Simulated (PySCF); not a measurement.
**GeSe (Germanium monoselenide): levels of theory compared**

We compute a comparison of 6 runs (HF/3-21G, B3LYP/aug-cc-pVTZ, M06-2X/aug-cc-pVTZ, r2SCAN/aug-cc-pVTZ, revPBE/aug-cc-pVTZ, CCSD(T)/aug-cc-pVTZ) of GeSe (Germanium monoselenide). Input form: a Python script.

The calculation is run with PySCF 2.14.0.

2 further runs of the same task are left out: 2 set aside as unsound or not needed. Runs told in other sessions of the task aren't counted.

## Step 1: The molecule

The species is GeSe (2 atoms), meant as a singlet with charge 0. As SMILES, `[Ge-]#[Se+]`. The Ge1–Se2 distance was set to 2.455 Å, away from the relaxed value.

Bond lengths: Ge1–Se2 2.455 Å.

## Step 2: A single-point energy at HF/3-21G (run 1)

The input, calc.py:

```python
from pyscf import gto, scf

mol = gto.M(
    atom=[
    ('Ge', (0.000000, 0.000000, -0.320171)),
    ('Se', (0.000000, 0.000000, 2.134629)),
],
    basis='3-21g',
    max_memory=1860,
    charge=0,
    verbose=4,
)

mf = scf.RHF(mol)
mf.conv_tol = 1e-10
mf.kernel()
if not mf.converged:
    mf = mf.newton().run(mf.mo_coeff, mf.mo_occ)

etot = mf.e_tot
print('Final energy', etot)
```

Command:

```sh
OMP_NUM_THREADS=1 python calc.py
```

Standard output:

```text
PySCF version 2.14.0

[... 56 lines left out ...]
converged SCF energy = -4453.81773075427
Final energy -4453.817730754272
```

It took 0.89 s on 1 thread of Arm Neoverse V1, shared host; peak memory 0.1 GiB.

## Step 3: The energy at B3LYP/aug-cc-pVTZ (run 2)

The input, run.py:

```python
from pyscf import gto, dft

molecule = gto.M(
    atom='''
Ge       0.000000       0.000000      -0.320171
Se       0.000000       0.000000       2.134629
''',
    max_memory=1860,
    verbose=4,
    charge=0,
    spin=0,
    basis='aug-cc-pvtz',
)

mf = dft.RKS(molecule, xc='b3lyp')
mf.conv_tol = 1e-10
mf.grids.level = 5
mf.kernel()
if not mf.converged:
    mf = mf.newton().run(mf.mo_coeff, mf.mo_occ)

etot = mf.e_tot
print('E(%s) = %.9f' % ('B3LYP', etot))
```

Command:

```sh
OMP_NUM_THREADS=1 python run.py
```

Standard output:

```text
PySCF version 2.14.0

[... 74 lines left out ...]
converged SCF energy = -4478.73836288103
E(B3LYP) = -4478.738362881
```

It took 18 s on 1 thread of Arm Neoverse V1, shared host; peak memory 0.62 GiB.

Run 3 isn't shown in full; the table further down has it.

## Step 4: The energy at r2SCAN/aug-cc-pVTZ (run 4)

The input, job.py:

```python
from pyscf import gto, dft

mol = gto.M(
    atom='Ge 0.000000 0.000000 -0.320171; Se 0.000000 0.000000 2.134629',
    verbose=3,
    basis='aug-cc-pvtz',
    max_memory=1860,
)

calc0 = dft.RKS(mol)
calc0.xc = 'r2scan'
calc0.grids.level = 5
calc0.conv_tol = 1e-10
calc0.kernel()
if not calc0.converged:
    calc0 = calc0.newton().run(calc0.mo_coeff, calc0.mo_occ)

energy = calc0.e_tot
print('E = %.10f Eh' % energy)
```

Command:

```sh
OMP_NUM_THREADS=1 python job.py
```

Standard output:

```text
converged SCF energy = -4478.62806605313
E = -4478.6280660531 Eh
```

Run time: 31 s. Hardware: 1 thread of Arm Neoverse V1, shared host; peak memory 0.66 GiB.

Run 5 isn't shown in full; the table further down has it.

## Step 5: A single-point energy at CCSD(T)/aug-cc-pVTZ (run 6)

The input, start.xyz:

```xyz
2

Ge     0.000000     0.000000    -0.320171
Se     0.000000     0.000000     2.134629
```

The input, job.py:

```python
from pyscf import gto, scf, cc

mol = gto.M(
    atom='start.xyz',
    basis='aug-cc-pvtz',
    spin=0,
    max_memory=1860,
    verbose=3,
    charge=0,
)

mf = scf.RHF(mol)
mf.conv_tol = 1e-10
mf.kernel()
if not mf.converged:
    mf = mf.newton().run(mf.mo_coeff, mf.mo_occ)

mycc = cc.CCSD(mf, frozen=18)
mycc.kernel()
e_t = mycc.ccsd_t()
etot = mycc.e_tot + e_t
print('E(%s) = %.9f' % ('CCSD(T)', etot))
```

Command:

```sh
OMP_NUM_THREADS=1 python job.py
```

Standard output:

```text
converged SCF energy = -4475.2999149054
E(CCSD) = -4475.695918062572  E_corr = -0.3960031571672559
CCSD(T) correction = -0.0291385466854487
E(CCSD(T)) = -4475.725056609
```

It took 2.1 min on 1 thread of Arm Neoverse V1, shared host; peak memory 0.91 GiB.

## Step 6: The series

```tsv
run	level	integration grid	frozen core orbitals	energy (Eh)	dipole moment (D) of the reference	HOMO energy (eV)	LUMO energy (eV)	wall time
1	HF/3-21G	–	–	-4453.817731	4.15	-8.69	-0.36	0.89 s
2	B3LYP/aug-cc-pVTZ	5	–	-4478.738363	3.13	-6.74	-3.33	18 s
3	M06-2X/aug-cc-pVTZ	5	–	-4478.675028	3.65	-7.80	-2.36	30 s
4	r2SCAN/aug-cc-pVTZ	5	–	-4478.628066	2.91	-6.31	-3.79	31 s
5	revPBE/aug-cc-pVTZ	5	–	-4478.304255	2.79	-6.01	-3.73	17 s
6	CCSD(T)/aug-cc-pVTZ	–	18	-4475.725057	4.37	-8.80	-0.56	2.1 min
```

## Step 7: Outcome

| quantity | value |
| --- | --- |
| run 6: total energy | -4475.72506 Eh |
| run 6: dipole moment (Hartree–Fock density) | 4.37 D |
| run 6: HOMO energy (Hartree–Fock orbitals) | -8.80 eV |
| run 6: LUMO energy (Hartree–Fock orbitals) | -0.56 eV |
| run 6: HOMO–LUMO gap (Hartree–Fock orbitals) | 8.24 eV |
| run 6: correlation energy (18 core orbitals frozen) | -425.1 mEh |
| run 6: (T) correction | -29.14 mEh |
| run 6: T1 diagnostic | 0.028 |

What this shows: Over runs 1, 2, 3, 4, 5 the dipole moment (its size) runs from 2.79 D (revPBE/aug-cc-pVTZ) to 4.15 D (HF/3-21G). The two ends differ in method and basis. Over runs 1, 2, 3, 4, 5 the HOMO–LUMO gap runs from 2.28 eV (revPBE/aug-cc-pVTZ) to 8.33 eV (HF/3-21G). Totals of different functionals can't be ranked against each other. All runs together took 3.7 min, the longest 2.1 min.
